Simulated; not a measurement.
# YCrO4 (scheelite): the structure under pressure, part 2 of 3

The task, for YCrO4 (scheelite): follow the structure under pressure.

DFT r2SCAN, scalar-relativistic, plane waves, PAW. The steps go on from the part before.

## (3) Cell and atoms relaxed at 4 GPa

It takes the final geometry of step 2.

The input, input.yaml:

```yaml
crystal:
  lattice:
    - [-2.5008506167, 2.5008506167, 5.6232458192]
    - [2.5008506167, -2.5008506167, 5.6232458192]
    - [2.5008506167, 2.5008506167, -5.6232458192]
  atoms:
    - { symbol: "Y", position: [0.875, 0.625, 0.25] }
    - { symbol: "Y", position: [0.125, 0.375, 0.75] }
    - { symbol: Cr, position: [0.375, 0.125, 0.25], spin: 1.0 }
    - { symbol: Cr, position: [0.625, 0.875, 0.75], spin: 1.0 }
    - { symbol: O, position: [0.155309513, 0.3044174172, 0.3644757346] }
    - { symbol: O, position: [0.844690487, 0.6955825828, 0.6355242654] }
    - { symbol: O, position: [0.8044174172, 0.9399416826, 0.1491079042] }
    - { symbol: O, position: [0.1955825828, 0.0600583174, 0.8508920958] }
    - { symbol: O, position: [0.4399416826, 0.7908337784, 0.1355242654] }
    - { symbol: O, position: [0.5600583174, 0.2091662216, 0.8644757346] }
    - { symbol: O, position: [0.2908337784, 0.655309513, 0.3508920958] }
    - { symbol: O, position: [0.7091662216, 0.344690487, 0.6491079042] }
magnetization:
  spin_polarized: true
scf:
  occupations: { method: gaussian, width: 0.02 }
output:
  forces: true
  stress: true
  eigenvalues: true
  populations: true
hamiltonian:
  xc: r2scan
basis:
  ecutwfc: 520
kpoints:
  mp_grid: { grid: [5, 5, 5] }
relax:
  f_tol: 0.005
  max_steps: 60
  cell: { stress_tol: 0.03, p_target: 4 }
```

Command:

```console
$ dft run input.yaml --threads 4 --pin off --max-ram 10240MiB --backend cpu --events-out ev --progress --plain --runs-dir out
```

Standard output:

```text
Warning: RAYON_NUM_THREADS=4 ignored (pool sized by the plan → 4); use --threads N
Engine: dft, x86_64-unknown-linux-gnu
Pseudopotentials: kind: paw
Pseudopotential: Y, paw, valence charge 11, recommended cutoff 500 eV (meta_gga), Y.paw
Pseudopotential: Cr, paw, valence charge 14, recommended cutoff 500 eV (meta_gga), Cr.paw
Pseudopotential: O, paw, valence charge 6, recommended cutoff 500 eV (meta_gga), O.paw
Functional definition: r2SCAN
  parameter k0 = 0.174
  parameter k1 = 0.065
  parameter a1 = 4.9479
  exchange = r2scan_x(k0 = k0, k1 = k1, a1 = a1)
  correlation = r2scan_c
Crystal: 12 atoms, lattice volume = 140.677 Å³
Basis set: ecut = 520 eV, 3789 PW (Γ), exchange–correlation on 200×200×200 points (64 copies of the dense FFT grid, shifted against one another)
Bands: 62, of which v1, the nominal top of the filled ones, is band 49 counted from 1 (48 counted from 0)
Symmetry: 8 space group operations
Space group: I41/a (ITA 88), of the structure as read, at distance tolerance 5.2e-5 Å
Magnetic group: BNS 88.81 (UNI 741), of the structure as read, at distance tolerance 5.2e-5 Å
k-points: 21 of 125
Non-local potential: Y, projectors of the file, l = 0: 3, l = 1: 2, l = 2: 2, l = 3: 1
Non-local potential: Cr, projectors of the file, l = 0: 3, l = 1: 2, l = 2: 3, l = 3: 1
Non-local potential: O, projectors of the file, l = 0: 2, l = 1: 2, l = 2: 1
PAW form: soft (Blöchl's): semilocal exchange-correlation on the pseudo side does not see the compensation charge
PAW frozen core: Y, regenerated for the run's functional (the file was generated under x = pbe(κ = 0.804, μ = 0.2195149727645171), c = pbe(β = 0.06672455060314922))
PAW frozen core: Cr, regenerated for the run's functional (the file was generated under x = pbe(κ = 0.804, μ = 0.2195149727645171), c = pbe(β = 0.06672455060314922))
PAW frozen core: O, regenerated for the run's functional (the file was generated under x = pbe(κ = 0.804, μ = 0.2195149727645171), c = pbe(β = 0.06672455060314922))
PAW one-centre angular grid: Y, 590 points (default); XC on 160 Gauss nodes
PAW one-centre angular grid: Cr, 590 points (default); XC on 160 Gauss nodes
PAW one-centre angular grid: O, 302 points (default); XC on 160 Gauss nodes
Initial density: superposition of atomic densities (chi_scale 0.1, normalization cell, long waves kept (reshape's long-wave potential 0.00 eV rms))
Starting moments: Σ|m| = 2 μB on 2 of 12 sites
Initial wavefunctions: pseudopotential atomic-orbital guess
Functional: x = r2scan, c = r2scan; τ floored in thin density (d = 2e-4 eV/Å³)
SCF iter   1: F=—  HF=-19050.507249 eV  |F-HF|=—  |Δ(HF+E_count)|=         —  Δρ=5.64e-2 (↑4.91e-2 ↓5.64e-2)  dr2=1.74e1  dr2_τ=3.78e-1  dr2_m=2.26e-1  M=2.000 μB ∫|m|=2.227 μB  β_m=1.00  ethr=3.10e-3  ⟨swp⟩=5.9  Hψ=8633  notcnv=0  defer=14
Mixer restart at iter 1: flushing history
preconditioner: auto → Kerker (q_TF=auto, 2.569 Å⁻¹)  [metal: Δε(μ)=0.002 eV  Ē_g=14.072 eV  σ=0.020 eV  W_gap=0.07  n_scr=36 (ndim 8)  ℏωp=27.6 eV  f_vac=0.000  D(μ)=5.72/eV (n_scr^D=36)]
spin=Collinear: Kerker preconditioning applied to the charge; magnetization (m = ρ↑ − ρ↓) channel mixes plain (no charge-response kernel on spin).
SCF iter   2: F=—  HF=-19047.654585 eV  |F-HF|=—  |Δ(HF+E_count)|=    2.85e0  Δρ=2.85e-2 (↑2.82e-2 ↓2.85e-2)  dr2=5.18e0  dr2_τ=3.75e-2  dr2_m=3.30e-2  M=2.000 μB ∫|m|=2.320 μB  β_m=1.00  ethr=3.10e-3  ⟨swp⟩=2.8  Hψ=5491  notcnv=0  defer=233  κ⁻¹=1.0e0(r=1)
SCF iter   3: F=—  HF=-19046.429383 eV  |F-HF|=—  |Δ(HF+E_count)|=    1.23e0  Δρ=1.62e-2 (↑1.57e-2 ↓1.62e-2)  dr2=9.85e-1  dr2_τ=2.29e-2  dr2_m=2.61e-3  M=2.000 μB ∫|m|=2.399 μB  β_m=1.00  ethr=3.10e-3  ⟨swp⟩=2.0  Hψ=4111  notcnv=0  defer=233  κ⁻¹=4.4e-2(r=2)
SCF iter   4: F=—  HF=-19046.561454 eV  |F-HF|=—  |Δ(HF+E_count)|=   1.32e-1  Δρ=9.69e-3 (↑9.69e-3 ↓9.49e-3)  dr2=4.22e-1  dr2_τ=7.88e-3  dr2_m=2.72e-4  M=2.000 μB ∫|m|=2.422 μB  β_m=1.00  ethr=1.01e-3  ⟨swp⟩=2.1  Hψ=4232  notcnv=0  defer=227  κ⁻¹=1.2e-2(r=3)
SCF iter   5: F=—  HF=-19046.701632 eV  |F-HF|=—  |Δ(HF+E_count)|=   1.40e-1  Δρ=3.04e-3 (↑2.93e-3 ↓3.04e-3)  dr2=5.97e-2  dr2_τ=5.75e-4  dr2_m=1.33e-4  M=2.000 μB ∫|m|=2.466 μB  β_m=1.00  ethr=4.31e-4  ⟨swp⟩=2.1  Hψ=4990  notcnv=0  defer=227  κ⁻¹=5.2e-4(r=4)
SCF iter   6: F=—  HF=-19046.697922 eV  |F-HF|=—  |Δ(HF+E_count)|=         —  Δρ=1.98e-3 (↑1.95e-3 ↓1.98e-3)  dr2=2.44e-2  dr2_τ=3.26e-4  dr2_m=4.30e-5  M=2.000 μB ∫|m|=2.467 μB  β_m=1.00  ethr=6.09e-5  ⟨swp⟩=2.0  Hψ=2965  notcnv=0  defer=227
Mixer restart at iter 6: flushing history
SCF iter   7: F=—  HF=-19046.695377 eV  |F-HF|=—  |Δ(HF+E_count)|=   2.55e-3  Δρ=1.55e-3 (↑1.54e-3 ↓1.55e-3)  dr2=1.71e-2  dr2_τ=1.61e-4  dr2_m=3.23e-6  M=2.000 μB ∫|m|=2.466 μB  β_m=1.00  ethr=2.49e-5  ⟨swp⟩=2.0  Hψ=2932  notcnv=0  defer=227  κ⁻¹=1.0e0(r=1)
SCF iter   8: F=—  HF=-19046.692571 eV  |F-HF|=—  |Δ(HF+E_count)|=   2.81e-3  Δρ=5.39e-4 (↑5.39e-4 ↓5.09e-4)  dr2=2.13e-3  dr2_τ=2.72e-5  dr2_m=1.12e-5  M=2.000 μB ∫|m|=2.461 μB  β_m=1.00  ethr=1.75e-5  ⟨swp⟩=2.0  Hψ=4351  notcnv=0  defer=227  κ⁻¹=1.2e-2(r=2)
SCF iter   9: F=—  HF=-19046.692884 eV  |F-HF|=—  |Δ(HF+E_count)|=   3.13e-4  Δρ=4.85e-4 (↑4.82e-4 ↓4.85e-4)  dr2=2.01e-3  dr2_τ=1.15e-5  dr2_m=1.40e-6  M=2.000 μB ∫|m|=2.461 μB  β_m=1.00  ethr=2.18e-6  ⟨swp⟩=1.0  Hψ=2644  notcnv=0  defer=227  κ⁻¹=1.4e-3(r=3)
SCF iter  10: F=—  HF=-19046.692961 eV  |F-HF|=—  |Δ(HF+E_count)|=   7.69e-5  Δρ=1.75e-4 (↑1.73e-4 ↓1.75e-4)  dr2=4.18e-4  dr2_τ=3.39e-6  dr2_m=1.64e-6  M=2.000 μB ∫|m|=2.462 μB  β_m=1.00  ethr=2.05e-6  ⟨swp⟩=2.0  Hψ=3596  notcnv=0  defer=227  κ⁻¹=7.6e-4(r=4)
SCF iter  11: F=—  HF=-19046.692649 eV  |F-HF|=—  |Δ(HF+E_count)|=   3.12e-4  Δρ=1.96e-4 (↑1.96e-4 ↓1.96e-4)  dr2=1.46e-4  dr2_τ=3.29e-6  dr2_m=3.95e-7  M=2.000 μB ∫|m|=2.461 μB  β_m=1.00  ethr=4.27e-7  ⟨swp⟩=2.6  Hψ=4221  notcnv=0  defer=227  κ⁻¹=7.5e-4(r=5)
SCF iter  12: F=—  HF=-19046.692995 eV  |F-HF|=—  |Δ(HF+E_count)|=   3.46e-4  Δρ=9.29e-5 (↑9.29e-5 ↓8.33e-5)  dr2=3.25e-5  dr2_τ=7.15e-7  dr2_m=2.15e-7  M=2.000 μB ∫|m|=2.461 μB  β_m=1.00  ethr=1.49e-7  ⟨swp⟩=2.0  Hψ=5001  notcnv=0  defer=227  κ⁻¹=1.7e-4(r=6)
SCF iter  13: F=—  HF=-19046.693006 eV  |F-HF|=—  |Δ(HF+E_count)|=   1.14e-5  Δρ=3.60e-5 (↑3.60e-5 ↓3.23e-5)  dr2=4.70e-6  dr2_τ=9.63e-8  dr2_m=3.41e-8  M=2.000 μB ∫|m|=2.461 μB  β_m=1.00  ethr=3.32e-8  ⟨swp⟩=2.0  Hψ=4513  notcnv=0  defer=227  κ⁻¹=5.0e-5(r=7)
SCF iter  14: F=—  HF=-19046.693006 eV  |F-HF|=—  |Δ(HF+E_count)|=   4.20e-7  Δρ=1.86e-5 (↑1.86e-5 ↓1.86e-5)  dr2=1.42e-6  dr2_τ=2.88e-8  dr2_m=8.93e-10  M=2.000 μB ∫|m|=2.461 μB  β_m=1.00  ethr=4.80e-9  ⟨swp⟩=2.2  Hψ=3639  notcnv=0  defer=227  κ⁻¹=1.5e-5(r=8)
SCF iter  15: F=—  HF=-19046.693007 eV  |F-HF|=—  |Δ(HF+E_count)|=   2.34e-7  Δρ=6.86e-6 (↑6.72e-6 ↓6.86e-6)  dr2=1.77e-7  dr2_τ=4.15e-9  dr2_m=5.75e-9  M=2.000 μB ∫|m|=2.461 μB  β_m=1.00  ethr=1.45e-9  ⟨swp⟩=2.0  Hψ=4550  notcnv=0  defer=227  κ⁻¹=1.9e-6(r=8)
SCF iter  16: F=—  HF=-19046.693007 eV  |F-HF|=—  |Δ(HF+E_count)|=   4.82e-8  Δρ=6.09e-6 (↑5.60e-6 ↓6.09e-6)  dr2=1.32e-7  dr2_τ=3.73e-9  dr2_m=3.61e-10  M=2.000 μB ∫|m|=2.461 μB  β_m=1.00  ethr=1.81e-10  ⟨swp⟩=2.4  Hψ=4674  notcnv=0  defer=227  κ⁻¹=9.2e-6(r=8)
SCF iter  17: F=-19046.693007 eV  HF=-19046.693007 eV  |F-HF|=3.13e-10  |Δ(HF+E_count)|=   4.79e-8  Δρ=2.03e-6 (↑2.03e-6 ↓1.47e-6)  dr2=1.10e-8  dr2_τ=2.24e-10  dr2_m=1.17e-9  M=2.000 μB ∫|m|=2.461 μB  ethr=1.02e-10  ⟨swp⟩=10.3  Hψ=9429  notcnv=0
SCF 1 converged in 17 iterations: F = -19046.693007 eV  dr2 = 1.10e-8
relax step   1: F+E_penalty+E_count = -19046.69300673 eV  Δ(F+E_penalty+E_count) = +0.000e0 eV  max|allowed force component| = 2.661e-3 eV/Å  Δτ_max = 0.0000 Å  P = +0.003 GPa  Ω = 140.677 Å³  (17 SCF iters, dr2 threshold 1.00e-7 eV, accepted)
[... from here on, the SCF cycles and remarks between the steps are left out ...]
relax step   2: F+E_penalty+E_count = -19046.59973469 eV  Δ(F+E_penalty+E_count) = +9.327e-2 eV  max|allowed force component| = 1.859e-1 eV/Å  Δτ_max = 0.0175 Å  P = +5.648 GPa  Ω = 135.671 Å³  energy of the carried Pulay correction = +4.529e-3 eV  (12 SCF iters, dr2 threshold 1.20e-6 eV, accepted)
relax step   3: F+E_penalty+E_count = -19046.65584277 eV  Δ(F+E_penalty+E_count) = -5.611e-2 eV  max|allowed force component| = 2.156e-2 eV/Å  Δτ_max = 0.0111 Å  P = +3.831 GPa  Ω = 137.357 Å³  energy of the carried Pulay correction = +2.949e-3 eV  (9 SCF iters, dr2 threshold 1.20e-6 eV, accepted)
relax step   4: F+E_penalty+E_count = -19046.65557838 eV  Δ(F+E_penalty+E_count) = +2.644e-4 eV  max|allowed force component| = 9.950e-3 eV/Å  Δτ_max = 0.0040 Å  P = +3.923 GPa  Ω = 137.330 Å³  energy of the carried Pulay correction = +2.987e-3 eV  (10 SCF iters, dr2 threshold 1.55e-7 eV, accepted)
relax step   5: F+E_penalty+E_count = -19046.65448528 eV  Δ(F+E_penalty+E_count) = +1.093e-3 eV  max|allowed force component| = 3.843e-3 eV/Å  Δτ_max = 0.0005 Å  P = +4.015 GPa  Ω = 137.283 Å³  energy of the carried Pulay correction = +3.029e-3 eV  (8 SCF iters, dr2 threshold 2.40e-8 eV, accepted)
relax step   6: F+E_penalty+E_count = -19046.65129741 eV  Δ(F+E_penalty+E_count) = +3.188e-3 eV  max|allowed force component| = 4.078e-3 eV/Å  Δτ_max = 0.0000 Å  P = +4.026 GPa  Ω = 137.283 Å³  stress off target by 3.52e-2 GPa  SCF on the basis re-selected at this cell (its energy is not comparable with the rows above)  (14 SCF iters)
relax step   7: F+E_penalty+E_count = -19046.65154793 eV  Δ(F+E_penalty+E_count) = -2.505e-4 eV  max|allowed force component| = 4.021e-4 eV/Å  Δτ_max = 0.0006 Å  P = +3.998 GPa  Ω = 137.293 Å³  energy of the carried Pulay correction = -1.104e-5 eV  (10 SCF iters, dr2 threshold 3.10e-9 eV, accepted)
relax step   8: F+E_penalty+E_count = -19046.65158072 eV  Δ(F+E_penalty+E_count) = -3.278e-5 eV  max|allowed force component| = 4.074e-4 eV/Å  Δτ_max = 0.0000 Å  P = +3.998 GPa  Ω = 137.293 Å³  stress off target by 3.48e-3 GPa  SCF on the basis re-selected at this cell (its energy is not comparable with the rows above)  (11 SCF iters)
basis re-selected at this cell: Δ(F+E_penalty+E_count) = -3.278e-5 eV, ΔP = -0.000 GPa vs the last step (what re-selecting the basis moved, of the pressure what is left beyond the Pulay correction that the steps carried, after the strain that the cell walked since its last selection, with what the two solves' SCF thresholds leave and, on support functions, any second-order correction that the steps lacked; it is no measure of the basis error at this ecutwfc). This SCF's stress stands 3.48e-3 GPa from its target on what of the cell is left free (relax.cell.stress_tol is 3.00e-2 GPa) and its largest allowed force component is 4.07e-4 eV/Å (relax.f_tol is 5.00e-3 eV/Å): within both
an SCF from antiferromagnetic starting moments (0.00, 0.00, -2.00, 2.00, 0.00, 0.00, 0.00, 0.00, 0.00, 0.00, 0.00, 0.00 Bohr magnetons, atom by atom) was not made, so that it is not known whether that order lies lower: the deck asks for what bars it, or types moments that do (magnetization.spin_polarized, in the input reference, names some of the keys), or the run goes by scf.lower_state_search: light, the default, which as a rule tries one only behind a close that has lost an order of both signs, or on which an open d or half-filled 4f shell of a PAW file has lost a moment that was set nearer to Hund's than to what is left; or, under a Hubbard U, one that names an f shell that the input leaves bare beside given moments, or a larger moment for a shell of low spin that is given one. standard, with a start from the atoms, tries one behind each close (in a relaxation, ahead of its steps or at their end). To set out from that order, type those moments (crystal.atoms[].spin; where shells were raised to Hund's moment, beside crystal.symmetry.detect: false) under scf.lower_state_search: light. The bands of the close that named these starting moments, or of the one ahead of a search that led to it (under cold or Methfessel-Paxton smearing those of the Gaussian ahead of it) read a cost of +7.37 meV for the turn to them, carried on from a small turn (+7.37 by the pairs of d shells alone)
SCF converged after 11 iterations
Stability not checked: this state was not tested for a lower state beside it, because the mixer in use, unlike msr1, does not test its closes by its own steps (another_mixer; see scf.mixing.algorithm and scf.lower_state_search)
Magnetization: 2.0000 μB (50.0000 up, 48.0000 down)
Absolute magnetization: 2.4719 μB (∫|ρ↑−ρ↓|, with the PAW one-centre terms)
Spin contamination: 0.0339 ħ² per cell (⟨S²⟩ above its minimum at these occupations)
Per-site moments (μB) at R_I (Å): [(0.01247897297195228, 0.9542221184970894), (0.012478972971952253, 0.9542221184970897), (0.7778699939302783, 0.7018954462143995), (0.7778699939302782, 0.7018954462143996), (-0.003529627046396028, 0.7018954462143999), (-0.0035296270463961808, 0.7018954462144005), (-0.0035296270463962207, 0.7018954462143996), (-0.003529627046396089, 0.7018954462143997), (-0.00352962704639597, 0.7018954462143997), (-0.003529627046396077, 0.7018954462143998), (-0.003529627046396206, 0.7018954462143997), (-0.0035296270463962606, 0.7018954462143995)]
Free energy (F): -19046.651581 eV
Harris-Foulkes:  -19046.651581 eV  (|F-HF|=0.00e0)
Internal energy: -19046.651500 eV  (E = F + TS)
E sigma→0 (E₀):  -19046.651540 eV
Entropy (-TS):   -0.000081 eV (-0.007 meV/atom)
Fermi energy:    10.207538 eV
--- Per-component energies (eV) ---
  E_band       = -829.522916
  E_kinetic    = 2705.532193
  E_local      = -7316.259401  (includes V_loc(G=0)·N_el)
  E_nonlocal   = 631.353197
  E_hartree    = 2809.153735
  E_xc         = -1201.879757
  E_vxc        = -1694.978606  (∫ρ·V_xc dr)
  E_paw        = -9362.260393  (= ΣΔE_a)
  E_vpaw       = -877.818335  (= ΣTr[D̂ρ^β])
  E_aug_tail   = 0.006252  (compensation charges beyond the density's cutoff)
  E_vtau       = 104.334249  (kinetic-family band-sum trace: ∫τ·v_τ [+ j·A + Jᵃ·Aᵃ] dr)
  E_ewald      = -7311.189238
  E_core_change = -1.108089  (= ΣΔE_core)
  E_smearing   = -0.000081  (= −TS)
  E_closure    = 0.000000  (closes the sum)
  Σ components = -19046.651581   (vs F -19046.651581, Δ=0.00e0)
--- Forces (eV/Å), atoms counted from 1 ---
  atom   1  Y      0.00000000     0.00000000     0.00000000
  atom   2  Y      0.00000000    -0.00000000     0.00000000
  atom   3  Cr     0.00000000     0.00000000     0.00000000
  atom   4  Cr     0.00000000     0.00000000     0.00000000
  atom   5  O     -0.00026560    -0.00002049     0.00040743
  atom   6  O      0.00026560     0.00002049    -0.00040743
  atom   7  O      0.00002049    -0.00026560     0.00040743
  atom   8  O     -0.00002049     0.00026560    -0.00040743
  atom   9  O      0.00026560     0.00002049     0.00040743
  atom  10  O     -0.00026560    -0.00002049    -0.00040743
  atom  11  O     -0.00002049     0.00026560     0.00040743
  atom  12  O      0.00002049    -0.00026560    -0.00040743
  max |Σ_I F_I| component: 2.28e-18 eV/Å
--- Stress (GPa, compression-positive) ---
        3.996521      -0.000127       0.000000
        0.000127       3.996521      -0.000000
        0.000000       0.000000       3.999611
  P = ⅓ Tr σ = 3.9976 GPa (39.976 kbar)
--- Band table (eV; the first three rows and the last of 42) ---
  k-point 0 ↑: bands = ["-66.6011", "-66.6005", "-36.8620", "-36.8620", "-36.8603", "-36.8603", "-36.6488", "-36.6408", "-32.8047", "-32.7639", "-12.9108", "-12.5158", "-12.5158", "-12.4924", "-12.4924", "-12.1246", "-10.2858", "-9.1825", "-9.0710", "-8.7138", "-8.7138", "-8.6211", "-8.5669", "-8.5669", "3.6025", "3.6610", "3.7992", "3.9742", "3.9832", "3.9832", "4.3368", "4.6724", "5.0165", "5.2875", "5.3143", "5.3143", "5.4719", "5.8279", "5.8279", "6.4358", "6.4358", "6.4386", "7.0100", "7.0100", "7.1227", "7.8164", "8.2122", "8.2122", "9.3928", "10.1857", "10.2197", "10.5294", "12.1214", "12.1214", "12.7250", "12.7250", "12.8797", "12.8993", "15.3762", "15.6207", "15.7952", "16.4546"]
[... 3 lines left out ...]
--- Relaxed structure (6 steps of the walk, 6 accepted, 2 SCFs on fresh bases) ---
  F+E_penalty+E_count = -19046.65158072 eV   max|allowed force component| = 4.074e-4 eV/Å   (the final SCF, on the basis selected at the relaxed cell)
  cell:  # Å, volume = 137.2926 Å³
    - [-2.4839336481924392, 2.4839336481924392, 5.562974727820994]
    - [2.4839336481924392, -2.4839336481924392, 5.562974727820994]
    - [2.4839336481924392, 2.4839336481924392, -5.562974727820994]
  atoms:
    - { symbol: Y, position: [0.875, 0.6249999999999999, 0.25] }
    - { symbol: Y, position: [0.12500000000000003, 0.375, 0.75] }
    - { symbol: Cr, position: [0.375, 0.12499999999999999, 0.25] }
    - { symbol: Cr, position: [0.6249999999999999, 0.875, 0.75] }
    - { symbol: O, position: [0.15310442123158738, 0.30359448563255953, 0.36320118527572165] }
    - { symbol: O, position: [0.8468955787684125, 0.6964055143674402, 0.6367988147242782] }
    - { symbol: O, position: [0.8035944856325594, 0.9403933003568377, 0.15049006440097215] }
    - { symbol: O, position: [0.19640551436744041, 0.05960669964316212, 0.8495099355990279] }
    - { symbol: O, position: [0.440393300356838, 0.7899032359558658, 0.13679881472427835] }
    - { symbol: O, position: [0.5596066996431621, 0.21009676404413424, 0.8632011852757218] }
    - { symbol: O, position: [0.2899032359558657, 0.6531044212315873, 0.3495099355990278] }
    - { symbol: O, position: [0.7100967640441341, 0.3468955787684126, 0.6504900644009721] }
--- Löwdin populations: 12 sites ---
  site symbol       q [e]    m [muB]
     0      Y      9.7583     0.0394
     1      Y      9.7583     0.0394
     2     Cr     12.5884     0.9239
     3     Cr     12.5884     0.9239
     4      O      6.6118     0.0008
     5      O      6.6118     0.0008
     6      O      6.6118     0.0008
     7      O      6.6118     0.0008
     8      O      6.6118     0.0008
     9      O      6.6118     0.0008
    10      O      6.6118     0.0008
    11      O      6.6118     0.0008
  spilling = 0.004202 (of n_electrons = 98.000000)
```

Wall time 2.9 min (4 threads of Intel Xeon at 2.70GHz, shared host); peak memory 1.4 GiB.

Step by step:

| step | energy from step 1 (eV/cell) | largest force component (eV/Å) | pressure (GPa) | volume (Å³) |
| --- | --- | --- | --- | --- |
| 1 | 0.0000 | 0.0027 | 0.00 | 140.68 |
| 2 | 0.0933 | 0.1859 | 5.65 | 135.67 |
| 3 | 0.0372 | 0.0216 | 3.83 | 137.36 |
| 4 | 0.0374 | 0.0100 | 3.92 | 137.33 |
| 5 | 0.0385 | 0.0038 | 4.01 | 137.28 |
| 6 | 0.0417 | 0.0041 | 4.03 | 137.28 |
| 7 | 0.0415 | 0.0004 | 4.00 | 137.29 |
| 8 | 0.0414 | 0.0004 | 4.00 | 137.29 |

Step 1 is the start. Steps 6, 8 each repeat the geometry before them on a plane-wave basis chosen anew, so the energy can jump there without any move.

Lengths and angles in the start's conventional setting:

«Before» is this run's own start.

|  | before | after | change |
| --- | --- | --- | --- |
| a (Å) | 5.002 | 4.968 | -0.7 % |
| b (Å) | 5.002 | 4.968 | -0.7 % |
| c (Å) | 11.246 | 11.126 | -1.1 % |
| volume (Å³/atom) | 11.72 | 11.44 | -2.4 % |
| shortest distance (Å) | 1.707 | 1.702 | -0.3 % |
| space group (0.01 Å) | I4_1/a | I4_1/a | same |

The run keeps the 8 symmetry operations of the start, so it could not have lowered the symmetry.

Per atom:

```
atom  moment in the atom's sphere (μB)  Löwdin electrons
  Y1                              0.01              9.76
  Y2                              0.01              9.76
 Cr3                              0.78             12.59
 Cr4                              0.78             12.59
  O5                              0.00              6.61
  O6                              0.00              6.61
  O7                              0.00              6.61
  O8                              0.00              6.61
  O9                              0.00              6.61
 O10                              0.00              6.61
 O11                              0.00              6.61
 O12                              0.00              6.61
```

The Löwdin counts miss 0.41 of the 98 electrons, which the atomic orbitals do not span, so they are no charges.

(Part 2 of 3 ends here.)
